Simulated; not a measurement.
# Ga3Cu: what a guessed cell relaxes into

Aim: relax a trial structure of Ga3Cu and see where it ends.

Computed with an electronic-structure code (DFT PBE, scalar-relativistic, plane waves, PAW, unless a step's input says otherwise).

### Step 1. The structure to begin with

The structure is trigonal, space group R-3m (No. 166). The conventional cell has a = 4.381 Å, b = 4.381 Å, c = 12.470 Å, α = 90.00°, β = 90.00°, γ = 120.00°. Ga (site symmetry -3m) is surrounded by 8 Ga at 2.61 to 2.96 Å. Ga (site symmetry 3m) has 3 Cu at 2.58 Å and 7 Ga at 2.61 to 2.96 Å as nearest neighbours. Cu (site symmetry -3m) is surrounded by 6 Ga at 2.58 Å.

Structure file:

```xyz
4
Lattice="2.1903 1.2646 4.1568 -2.1903 1.2646 4.1568 0.0000 -2.5291 4.1568" Properties=species:S:1:pos:R:3 pbc="T T T"
Ga    0.0000    0.0000    6.2352
Ga    0.0000    0.0000    3.6245
Ga    0.0000    0.0000    8.8459
Cu    0.0000    0.0000    0.0000
```

A structure generator made this guess: random cell by space group and Wyckoff sites (R-3m, No. 166). Lengths come from tabulated atomic sizes and are only a guess.

### Step 2. A first look at the guess

File input.yaml:

```yaml
crystal:
  lattice:
    - [2.19027114, 1.26455364, 4.15677205]
    - [-2.19027114, 1.26455364, 4.15677205]
    - [0.0, -2.52910727, 4.15677205]
  atoms:
    - { symbol: Ga, position: [0.5, 0.5, 0.5] }
    - { symbol: Ga, position: [0.29064724, 0.29064724, 0.29064724] }
    - { symbol: Ga, position: [0.70935276, 0.70935276, 0.70935276] }
    - { symbol: Cu, position: [0.0, 0.0, 0.0] }
basis:
  ecutwfc: 420
kpoints:
  mp_grid: { grid: [6, 6, 6] }
hamiltonian:
  xc: pbe
scf:
  occupations: { method: gaussian, width: 0.1 }
  lower_state_search: "off"
output:
  forces: true
  stress: true
  eigenvalues: true
```

Run with:

```bash
$ dft run input.yaml --threads 1 --pin off --max-ram 2560MiB --backend cpu --events-out ev --progress --plain --runs-dir out
```

The program printed, cut to the lines that bear on the results:

```text
[...]
SCF converged after 8 iterations
Free energy (F): -17973.611136 eV
[...]
E sigma→0 (E₀):  -17973.606682 eV
Entropy (-TS):   -0.008908 eV (-2.227 meV/atom)
Fermi energy:    10.845676 eV
[...]
--- Forces (eV/Å), atoms counted from 1 ---
  atom   1  Ga     0.00000000     0.00000000     0.00000000
  atom   2  Ga    -0.00000000    -0.00000000    -0.86747636
  atom   3  Ga     0.00000000     0.00000000     0.86747636
  atom   4  Cu    -0.00000000     0.00000000     0.00000000
[...]
--- Stress (GPa, compression-positive) ---
        1.958229      -0.000000      -0.000000
       -0.000000       1.958229       0.000000
       -0.000000       0.000000       5.855062
  P = ⅓ Tr σ = 3.2572 GPa (32.572 kbar)
--- Band table (eV; the first three rows and the last of 32) ---
[...]
```

Wall time 2.4 s (1 thread of Intel Xeon 6975P-C (Granite Rapids), shared host); peak memory 0.41 GiB.

From the probe: pressure 3.3 GPa, largest force 0.87 eV/Å, gap on this mesh none (metal). A cheap, loose relaxation comes first.

### Step 3. A loose first relaxation

input.yaml, as its differences from that of step 2:

```diff
@@ -23 +23,6 @@
   eigenvalues: true
+relax:
+  adjacent_minimum: "off"
+  f_tol: 0.04
+  max_steps: 70
+  cell: { stress_tol: 0.4 }
```

Run with:

```bash
$ dft run input.yaml --threads 1 --pin off --max-ram 2560MiB --backend cpu --events-out ev --progress --plain --runs-dir out
```

The program printed:

```text
Warning: RAYON_NUM_THREADS=1 ignored (pool sized by the plan → 1); use --threads N
Engine: dft, x86_64-unknown-linux-gnu
Pseudopotentials: kind: paw
Pseudopotential: Ga, paw, valence charge 13, recommended cutoff 420 eV (normal), Ga.paw
Pseudopotential: Cu, paw, valence charge 19, recommended cutoff 420 eV (normal), Cu.paw
Functional definition: PBE
  parameter kappa = 0.804
  parameter beta = 0.06672455060314922
  exchange = pbe_x(kappa = kappa, mu = beta*pi^2/3)
  correlation = pbe_c(beta = beta)
Crystal: 4 atoms, lattice volume = 69.078 Å³
Basis set: ecut = 420 eV, 1351 PW (Γ), exchange–correlation on 72×72×72 points (8 copies of the dense FFT grid, shifted against one another)
Bands: 35, of which v1, the nominal top of the filled ones, is band 29 counted from 1 (28 counted from 0)
Symmetry: 12 space group operations
Space group: R-3m (ITA 166), of the structure as read, at distance tolerance 4.1e-5 Å
k-points: 32 of 216
Non-local potential: Ga, projectors of the file, l = 0: 2, l = 1: 2, l = 2: 3, l = 3: 1
Non-local potential: Cu, projectors of the file, l = 0: 3, l = 1: 2, l = 2: 3, l = 3: 1
PAW form: soft (Blöchl's): semilocal exchange-correlation on the pseudo side does not see the compensation charge
PAW one-centre angular grid: Ga, 590 points (default); XC on 64 Gauss nodes
PAW one-centre angular grid: Cu, 590 points (default); XC on 64 Gauss nodes
Initial density: superposition of atomic densities (neutral atoms: chi_scale 0, normalization atom), corrected by the library's trained network
Initial wavefunctions: pseudopotential atomic-orbital guess
Functional: x = pbe(κ = 0.804, μ = 0.2195149727645171), c = pbe(β = 0.06672455060314922)
SCF iter   1: F=—  HF=-17973.611216 eV  |F-HF|=—  |Δ(HF+E_count)|=         —  Δρ=1.88e-3  dr2=2.14e-3  ethr=1.77e-3  ⟨swp⟩=5.5  Hψ=3891  notcnv=0  defer=3
preconditioner: auto → Kerker (q_TF=auto, 2.650 Å⁻¹)  [metal: Δε(μ)=0.022 eV  Ē_g=14.248 eV  σ=0.100 eV  W_gap=0.12  n_scr=20 (ndim 8)  ℏωp=31.6 eV  f_vac=0.000  D(μ)=1.76/eV (n_scr^D=14)]
SCF iter   2: F=—  HF=-17973.611203 eV  |F-HF|=—  |Δ(HF+E_count)|=   1.38e-5  Δρ=1.24e-3  dr2=1.05e-3  ethr=3.70e-6  ⟨swp⟩=2.0  Hψ=2234  notcnv=0  defer=3
SCF iter   3: F=—  HF=-17973.611218 eV  |F-HF|=—  |Δ(HF+E_count)|=   1.50e-5  Δρ=4.78e-4  dr2=1.79e-4  ethr=1.81e-6  ⟨swp⟩=2.7  Hψ=1940  notcnv=0  defer=3
SCF iter   4: F=—  HF=-17973.611136 eV  |F-HF|=—  |Δ(HF+E_count)|=   8.15e-5  Δρ=2.01e-4  dr2=3.71e-5  ethr=3.09e-7  ⟨swp⟩=2.0  Hψ=1871  notcnv=0  defer=3
SCF iter   5: F=—  HF=-17973.611136 eV  |F-HF|=—  |Δ(HF+E_count)|=   2.31e-7  Δρ=4.56e-5  dr2=2.06e-6  ethr=6.40e-8  ⟨swp⟩=2.0  Hψ=1386  notcnv=0  defer=3
SCF iter   6: F=—  HF=-17973.611136 eV  |F-HF|=—  |Δ(HF+E_count)|=   3.45e-7  Δρ=3.24e-5  dr2=6.05e-7  ethr=3.55e-9  ⟨swp⟩=2.0  Hψ=1875  notcnv=0  defer=3
SCF iter   7: F=—  HF=-17973.611136 eV  |F-HF|=—  |Δ(HF+E_count)|=   4.22e-8  Δρ=1.89e-5  dr2=1.42e-7  ethr=1.04e-9  ⟨swp⟩=2.0  Hψ=1869  notcnv=0  defer=3
SCF iter   8: F=-17973.611136 eV  HF=-17973.611136 eV  |F-HF|=5.17e-9  |Δ(HF+E_count)|=   5.83e-8  Δρ=2.76e-6  dr2=4.73e-9  ethr=1.72e-10  ⟨swp⟩=7.5  Hψ=4631  notcnv=0
SCF 1 converged in 8 iterations: F = -17973.611136 eV  dr2 = 4.73e-9
relax step   1: F+E_penalty+E_count = -17973.61113620 eV  Δ(F+E_penalty+E_count) = +0.000e0 eV  max|allowed force component| = 8.675e-1 eV/Å  Δτ_max = 0.0000 Å  P = +3.257 GPa  Ω = 69.078 Å³  (8 SCF iters, dr2 threshold 1.00e-7 eV, accepted)
Crystal: 4 atoms, lattice volume = 69.526 Å³
Basis set: ecut = 420 eV, 1387 PW (Γ), exchange–correlation on 72×72×72 points (8 copies of the dense FFT grid, shifted against one another)
Initial density: handed on by an earlier stage of this run
Initial wavefunctions: those handed on with the density
iter 1 solved again at ethr=3.02e-5 eV; its pass at ethr=3.10e-3 eV (dr2=1.75e-2 eV) is discarded
SCF iter   1: F=—  HF=-17973.769220 eV  |F-HF|=—  |Δ(HF+E_count)|=         —  Δρ=6.34e-3  dr2=1.58e-2  ethr=3.02e-5  ⟨swp⟩=1.2  Hψ=4714  notcnv=0
preconditioner: auto → Resta (q_TF=auto, 2.647 Å⁻¹)  ε∞=5.9  [insulator: Δε(μ)=0.162 eV  Ē_g=14.178 eV  σ=0.100 eV  W_gap=0.73  n_scr=20 (ndim 8)  ℏωp=31.5 eV  f_vac=0.000  D(μ)=0.90/eV (n_scr^D=2)  ε∞_Penn≈5.9]
SCF iter   2: F=—  HF=-17973.767043 eV  |F-HF|=—  |Δ(HF+E_count)|=   2.18e-3  Δρ=3.26e-3  dr2=5.10e-3  ethr=2.73e-5  ⟨swp⟩=1.2  Hψ=1125  notcnv=0
SCF iter   3: F=—  HF=-17973.766557 eV  |F-HF|=—  |Δ(HF+E_count)|=   4.85e-4  Δρ=1.08e-3  dr2=5.30e-4  ethr=8.79e-6  ⟨swp⟩=2.3  Hψ=1802  notcnv=0
SCF iter   4: F=—  HF=-17973.766375 eV  |F-HF|=—  |Δ(HF+E_count)|=   1.82e-4  Δρ=3.85e-4  dr2=7.66e-5  ethr=9.15e-7  ⟨swp⟩=2.0  Hψ=1999  notcnv=0
SCF iter   5: F=—  HF=-17973.766373 eV  |F-HF|=—  |Δ(HF+E_count)|=   2.09e-6  Δρ=6.26e-5  dr2=2.99e-6  ethr=1.32e-7  ⟨swp⟩=2.4  Hψ=1902  notcnv=0
SCF iter   6: F=—  HF=-17973.766374 eV  |F-HF|=—  |Δ(HF+E_count)|=   7.73e-7  Δρ=3.83e-5  dr2=6.73e-7  ethr=6.90e-10  ⟨swp⟩=6.2  Hψ=5338  notcnv=0
SCF iter   7: F=-17973.766374 eV  HF=-17973.766374 eV  |F-HF|=3.64e-9  |Δ(HF+E_count)|=   4.90e-7  Δρ=9.78e-6  dr2=4.92e-8  ethr=6.90e-10  ⟨swp⟩=5.3  Hψ=4775  notcnv=0
SCF 2 converged in 7 iterations: F = -17973.766374 eV  dr2 = 4.92e-8
relax step   2: F+E_penalty+E_count = -17973.76637364 eV  Δ(F+E_penalty+E_count) = -1.552e-1 eV  max|allowed force component| = 5.749e-1 eV/Å  Δτ_max = 0.0985 Å  P = +1.464 GPa  Ω = 69.526 Å³  energy of the carried Pulay correction = -1.727e-4 eV  (7 SCF iters, dr2 threshold 4.00e-7 eV, accepted)
Crystal: 4 atoms, lattice volume = 68.162 Å³
Basis set: ecut = 420 eV, 1339 PW (Γ), exchange–correlation on 72×72×72 points (8 copies of the dense FFT grid, shifted against one another)
iter 1 solved again at ethr=8.42e-5 eV; its pass at ethr=3.10e-3 eV (dr2=4.88e-2 eV) is discarded
SCF iter   1: F=—  HF=-17973.908974 eV  |F-HF|=—  |Δ(HF+E_count)|=         —  Δρ=1.17e-2  dr2=4.88e-2  ethr=8.42e-5  ⟨swp⟩=1.1  Hψ=5380  notcnv=0
preconditioner: auto → Kerker (q_TF=auto, 2.656 Å⁻¹)  [metal: Δε(μ)=0.064 eV  Ē_g=14.159 eV  σ=0.100 eV  W_gap=0.33  n_scr=20 (ndim 8)  ℏωp=31.8 eV  f_vac=0.000  D(μ)=1.27/eV (n_scr^D=8)]
SCF iter   2: F=—  HF=-17973.905151 eV  |F-HF|=—  |Δ(HF+E_count)|=   3.82e-3  Δρ=6.35e-3  dr2=1.96e-2  ethr=8.41e-5  ⟨swp⟩=1.1  Hψ=1122  notcnv=0
SCF iter   3: F=—  HF=-17973.903810 eV  |F-HF|=—  |Δ(HF+E_count)|=   1.34e-3  Δρ=2.45e-3  dr2=4.22e-3  ethr=3.39e-5  ⟨swp⟩=3.0  Hψ=1992  notcnv=0
SCF iter   4: F=—  HF=-17973.902693 eV  |F-HF|=—  |Δ(HF+E_count)|=   1.12e-3  Δρ=1.00e-3  dr2=5.58e-4  ethr=7.27e-6  ⟨swp⟩=2.0  Hψ=1762  notcnv=0
SCF iter   5: F=—  HF=-17973.902552 eV  |F-HF|=—  |Δ(HF+E_count)|=   1.41e-4  Δρ=2.49e-4  dr2=4.15e-5  ethr=9.62e-7  ⟨swp⟩=2.7  Hψ=1858  notcnv=0
SCF iter   6: F=—  HF=-17973.902554 eV  |F-HF|=—  |Δ(HF+E_count)|=   2.02e-6  Δρ=1.44e-4  dr2=1.08e-5  ethr=7.16e-8  ⟨swp⟩=2.0  Hψ=1914  notcnv=0
SCF iter   7: F=—  HF=-17973.902546 eV  |F-HF|=—  |Δ(HF+E_count)|=   7.80e-6  Δρ=4.50e-5  dr2=1.42e-6  ethr=1.86e-8  ⟨swp⟩=2.0  Hψ=1915  notcnv=0
SCF iter   8: F=-17973.902546 eV  HF=-17973.902546 eV  |F-HF|=1.62e-8  |Δ(HF+E_count)|=   1.95e-7  Δρ=1.05e-5  dr2=7.68e-8  ethr=6.90e-10  ⟨swp⟩=5.3  Hψ=4805  notcnv=0
SCF 3 converged in 8 iterations: F = -17973.902546 eV  dr2 = 7.68e-8
relax step   3: F+E_penalty+E_count = -17973.90254600 eV  Δ(F+E_penalty+E_count) = -1.362e-1 eV  max|allowed force component| = 9.147e-2 eV/Å  Δτ_max = 0.1949 Å  P = +0.725 GPa  Ω = 68.162 Å³  energy of the carried Pulay correction = +3.568e-4 eV  (8 SCF iters, dr2 threshold 4.00e-7 eV, accepted)
Crystal: 4 atoms, lattice volume = 69.214 Å³
Basis set: ecut = 420 eV, 1311 PW (Γ), exchange–correlation on 72×72×72 points (8 copies of the dense FFT grid, shifted against one another)
iter 1 solved again at ethr=1.36e-5 eV; its pass at ethr=3.10e-3 eV (dr2=7.91e-3 eV) is discarded
SCF iter   1: F=—  HF=-17973.916609 eV  |F-HF|=—  |Δ(HF+E_count)|=         —  Δρ=3.72e-3  dr2=8.14e-3  ethr=1.36e-5  ⟨swp⟩=2.0  Hψ=6180  notcnv=0
preconditioner: auto → Kerker (q_TF=auto, 2.649 Å⁻¹)  [metal: Δε(μ)=0.092 eV  Ē_g=14.093 eV  σ=0.100 eV  W_gap=0.47  n_scr=20 (ndim 8)  ℏωp=31.6 eV  f_vac=0.000  D(μ)=1.47/eV (n_scr^D=14)]
SCF iter   2: F=—  HF=-17973.915578 eV  |F-HF|=—  |Δ(HF+E_count)|=   1.03e-3  Δρ=1.24e-3  dr2=1.20e-3  ethr=1.36e-5  ⟨swp⟩=2.0  Hψ=1281  notcnv=0
SCF iter   3: F=—  HF=-17973.915345 eV  |F-HF|=—  |Δ(HF+E_count)|=   2.33e-4  Δρ=7.34e-4  dr2=5.23e-4  ethr=2.07e-6  ⟨swp⟩=2.0  Hψ=1304  notcnv=0
SCF iter   4: F=—  HF=-17973.915290 eV  |F-HF|=—  |Δ(HF+E_count)|=   5.46e-5  Δρ=2.39e-4  dr2=2.95e-5  ethr=9.02e-7  ⟨swp⟩=2.0  Hψ=1404  notcnv=0
SCF iter   5: F=—  HF=-17973.915286 eV  |F-HF|=—  |Δ(HF+E_count)|=   4.04e-6  Δρ=5.14e-5  dr2=1.90e-6  ethr=5.09e-8  ⟨swp⟩=2.6  Hψ=1962  notcnv=0
SCF iter   6: F=—  HF=-17973.915286 eV  |F-HF|=—  |Δ(HF+E_count)|=   1.36e-7  Δρ=2.21e-5  dr2=2.64e-7  ethr=6.90e-10  ⟨swp⟩=6.9  Hψ=5866  notcnv=0
SCF iter   7: F=-17973.915286 eV  HF=-17973.915286 eV  |F-HF|=1.39e-7  |Δ(HF+E_count)|=   3.97e-8  Δρ=1.34e-5  dr2=8.39e-8  ethr=4.54e-10  ⟨swp⟩=5.2  Hψ=4649  notcnv=0
SCF 4 converged in 7 iterations: F = -17973.915286 eV  dr2 = 8.39e-8
relax step   4: F+E_penalty+E_count = -17973.91528594 eV  Δ(F+E_penalty+E_count) = -1.274e-2 eV  max|allowed force component| = 2.801e-2 eV/Å  Δτ_max = 0.0232 Å  P = -0.246 GPa  Ω = 69.214 Å³  energy of the carried Pulay correction = -5.236e-5 eV  (7 SCF iters, dr2 threshold 4.00e-7 eV, accepted)
Initial wavefunctions: pseudopotential atomic-orbital guess (no wavefunctions were taken with the density)
iter 1 solved again at ethr=1.14e-8 eV; its pass at ethr=3.10e-3 eV (dr2=6.62e-6 eV) is discarded
SCF iter   1: F=—  HF=-17973.914150 eV  |F-HF|=—  |Δ(HF+E_count)|=         —  Δρ=5.56e-4  dr2=4.67e-6  ethr=1.14e-8  ⟨swp⟩=3.1  Hψ=7109  notcnv=0
preconditioner: auto → Kerker (q_TF=auto, 2.649 Å⁻¹)  [metal: Δε(μ)=0.093 eV  Ē_g=14.083 eV  σ=0.100 eV  W_gap=0.48  n_scr=20 (ndim 8)  ℏωp=31.6 eV  f_vac=0.000  D(μ)=1.48/eV (n_scr^D=14)]
SCF iter   2: F=—  HF=-17973.914999 eV  |F-HF|=—  |Δ(HF+E_count)|=   8.49e-4  Δρ=2.83e-4  dr2=1.38e-6  ethr=8.06e-9  ⟨swp⟩=2.0  Hψ=1364  notcnv=0
SCF iter   3: F=—  HF=-17973.915287 eV  |F-HF|=—  |Δ(HF+E_count)|=   2.88e-4  Δρ=3.05e-5  dr2=1.65e-7  ethr=2.38e-9  ⟨swp⟩=2.9  Hψ=1923  notcnv=0
SCF iter   4: F=—  HF=-17973.915289 eV  |F-HF|=—  |Δ(HF+E_count)|=   1.75e-6  Δρ=2.57e-6  dr2=6.89e-9  ethr=2.84e-10  ⟨swp⟩=2.0  Hψ=2005  notcnv=0
iter 5 did not close the SCF: its close was put off for the readings that it lacked (scf_convergence_deferred on its scf_iter line)
SCF iter   5: F=-17973.915289 eV  HF=-17973.915289 eV  |F-HF|=3.64e-11  |Δ(HF+E_count)|=   4.34e-9  Δρ=1.23e-6  dr2=1.88e-9  ethr=1.19e-11  ⟨swp⟩=2.0  Hψ=1423  notcnv=0
SCF iter   6: F=-17973.915289 eV  HF=-17973.915289 eV  |F-HF|=1.37e-9  |Δ(HF+E_count)|=  9.46e-10  Δρ=1.28e-6  dr2=8.45e-10  ethr=3.24e-12  ⟨swp⟩=2.8  Hψ=4200  notcnv=0
SCF 5 converged in 6 iterations: F = -17973.915289 eV  dr2 = 8.45e-10
relax step   5: F+E_penalty+E_count = -17973.91528862 eV  Δ(F+E_penalty+E_count) = -2.679e-6 eV  max|allowed force component| = 2.819e-2 eV/Å  Δτ_max = 0.0000 Å  P = -0.247 GPa  Ω = 69.214 Å³  stress off target by 3.86e-1 GPa  SCF on the basis re-selected at this cell (its energy is not comparable with the rows above)  (6 SCF iters)
basis re-selected at this cell: Δ(F+E_penalty+E_count) = -2.679e-6 eV, ΔP = -0.001 GPa vs the last step (what re-selecting the basis moved, of the pressure what is left beyond the Pulay correction that the steps carried, after the strain that the cell walked since its last selection, with what the two solves' SCF thresholds leave and, on support functions, any second-order correction that the steps lacked; it is no measure of the basis error at this ecutwfc). This SCF's stress stands 3.86e-1 GPa from its target on what of the cell is left free (relax.cell.stress_tol is 4.00e-1 GPa) and its largest allowed force component is 2.82e-2 eV/Å (relax.f_tol is 4.00e-2 eV/Å): within both
SCF converged after 6 iterations
Free energy (F): -17973.915289 eV
Harris-Foulkes:  -17973.915289 eV  (|F-HF|=1.37e-9)
Internal energy: -17973.907871 eV  (E = F + TS)
E sigma→0 (E₀):  -17973.911580 eV
Entropy (-TS):   -0.007418 eV (-1.855 meV/atom)
Fermi energy:    10.738007 eV
--- Per-component energies (eV) ---
  E_band       = -540.297328
  E_kinetic    = 643.893129
  E_local      = -10246.917908  (includes V_loc(G=0)·N_el)
  E_nonlocal   = 1660.041815
  E_hartree    = 4683.637152
  E_xc         = -296.865081
  E_vxc        = -288.897412  (∫ρ·V_xc dr)
  E_paw        = -7623.236697  (= ΣΔE_a)
  E_vpaw       = -1675.689076  (= ΣTr[D̂ρ^β])
  E_aug_tail   = 0.000030  (compensation charges beyond the density's cutoff)
  E_ewald      = -6794.460311
  E_smearing   = -0.007418  (= −TS)
  E_closure    = -0.000000  (closes the sum)
  Σ components = -17973.915289   (vs F -17973.915289, Δ=0.00e0)
--- Forces (eV/Å), atoms counted from 1 ---
  atom   1  Ga     0.00000000    -0.00000000    -0.00000000
  atom   2  Ga     0.00000000     0.00000000     0.02819329
  atom   3  Ga     0.00000000    -0.00000000    -0.02819329
  atom   4  Cu    -0.00000000     0.00000000     0.00000000
  max |Σ_I F_I| component: 1.85e-17 eV/Å
--- Stress (GPa, compression-positive) ---
       -0.386441      -0.000000      -0.000000
       -0.000000      -0.386441       0.000000
       -0.000000       0.000000       0.032826
  P = ⅓ Tr σ = -0.2467 GPa (-2.467 kbar)
--- Band table (eV; the first three rows and the last of 32) ---
  k-point 0: bands = ["-101.9298", "-59.3498", "-59.3498", "-59.2286", "-4.2246", "-4.2246", "-4.1991", "-4.1991", "-4.1044", "-4.1005", "-4.0896", "-4.0896", "-3.9949", "-3.9657", "-3.9657", "-3.9164", "-3.9164", "-3.8662", "-3.8662", "-0.0739", "7.0144", "7.3136", "7.3136", "7.8003", "7.9197", "7.9197", "9.3815", "11.7914", "12.3697", "12.3697", "12.6612", "12.6612", "12.7741", "13.5270", "13.5270"]
  k-point 1: bands = ["-101.9298", "-59.3498", "-59.3498", "-59.2286", "-4.2203", "-4.2190", "-4.1980", "-4.1828", "-4.1278", "-4.0807", "-4.0802", "-4.0592", "-3.9985", "-3.9853", "-3.9678", "-3.9210", "-3.9129", "-3.8940", "-3.8719", "0.2517", "6.6368", "7.0298", "7.3824", "7.7465", "7.8667", "8.3683", "9.0416", "10.1627", "11.0671", "11.3825", "12.3560", "12.3609", "13.5266", "14.7429", "15.0019"]
  k-point 2: bands = ["-101.9298", "-59.3499", "-59.3498", "-59.2286", "-4.2197", "-4.2049", "-4.1705", "-4.1447", "-4.1340", "-4.0637", "-4.0585", "-4.0259", "-4.0139", "-4.0139", "-3.9838", "-3.9421", "-3.9310", "-3.9270", "-3.8800", "1.2204", "5.0075", "6.9924", "7.5100", "7.7480", "7.8035", "7.8492", "8.3452", "9.9241", "10.6138", "11.2701", "11.4752", "12.1241", "12.6312", "16.9105", "17.1259"]
  k-point 31: bands = ["-101.9298", "-59.3498", "-59.3498", "-59.2286", "-4.2713", "-4.2713", "-4.2112", "-4.1257", "-4.1257", "-4.0772", "-4.0772", "-4.0174", "-4.0026", "-4.0026", "-3.9655", "-3.9023", "-3.9023", "-3.8757", "-3.8757", "1.8483", "2.1132", "7.2766", "7.2766", "7.9112", "7.9112", "8.0556", "10.2616", "11.4656", "11.4656", "12.0318", "12.0318", "13.0720", "16.5997", "16.9929", "16.9929"]
--- Relaxed structure (4 steps of the walk, 4 accepted, 1 SCFs on fresh bases) ---
  F+E_penalty+E_count = -17973.91528862 eV   max|allowed force component| = 2.819e-2 eV/Å   (the final SCF, on the basis selected at the relaxed cell)
  cell:  # Å, volume = 69.2139 Å³
    - [2.1564323528522498, 1.2450168011312208, 4.296662506565081]
    - [-2.1564323528522498, 1.2450168011312208, 4.296662506565081]
    - [-1.0354211694528015e-32, -2.4900335970941736, 4.296662508062658]
  atoms:
    - { symbol: Ga, position: [0.5, 0.5, 0.5] }
    - { symbol: Ga, position: [0.2652579470811431, 0.2652579470811431, 0.26525794708114303] }
    - { symbol: Ga, position: [0.7347420529188573, 0.7347420529188573, 0.7347420529188572] }
    - { symbol: Cu, position: [8.648544325824743e-34, -2.5809924377186715e-34, 2.272270113858759e-34] }
```

Wall time 13 s (1 thread of Intel Xeon 6975P-C (Granite Rapids), shared host); peak memory 0.43 GiB.

The steps of the relaxation:

```csv
step,E - E(step 1) (eV/cell),largest force component (eV/Å),pressure (GPa),volume (Å³)
1,0.0000,0.8675,3.26,69.08
2,-0.1552,0.5749,1.46,69.53
3,-0.2914,0.0915,0.73,68.16
4,-0.3041,0.0280,-0.25,69.21
5,-0.3042,0.0282,-0.25,69.21
```

Step 1 is the start. Step 5 repeats the geometry before it on a plane-wave basis chosen anew for that cell, so its energy need not be comparable with the rows above.

Lengths and angles in the start's conventional setting:

|  | before | after | change |
| --- | --- | --- | --- |
| a (Å) | 4.381 | 4.313 | -1.5 % |
| b (Å) | 4.381 | 4.313 | -1.5 % |
| c (Å) | 12.470 | 12.890 | +3.4 % |
| volume (Å³/atom) | 17.27 | 17.30 | +0.2 % |
| shortest distance (Å) | 2.585 | 2.640 | +2.2 % |
| space group (0.01 Å) | R-3m | R-3m | same |

Forces and stress were held to the start's 12 operations: a distortion of lower symmetry was not tested.

(Part 1 of 2 ends here.)
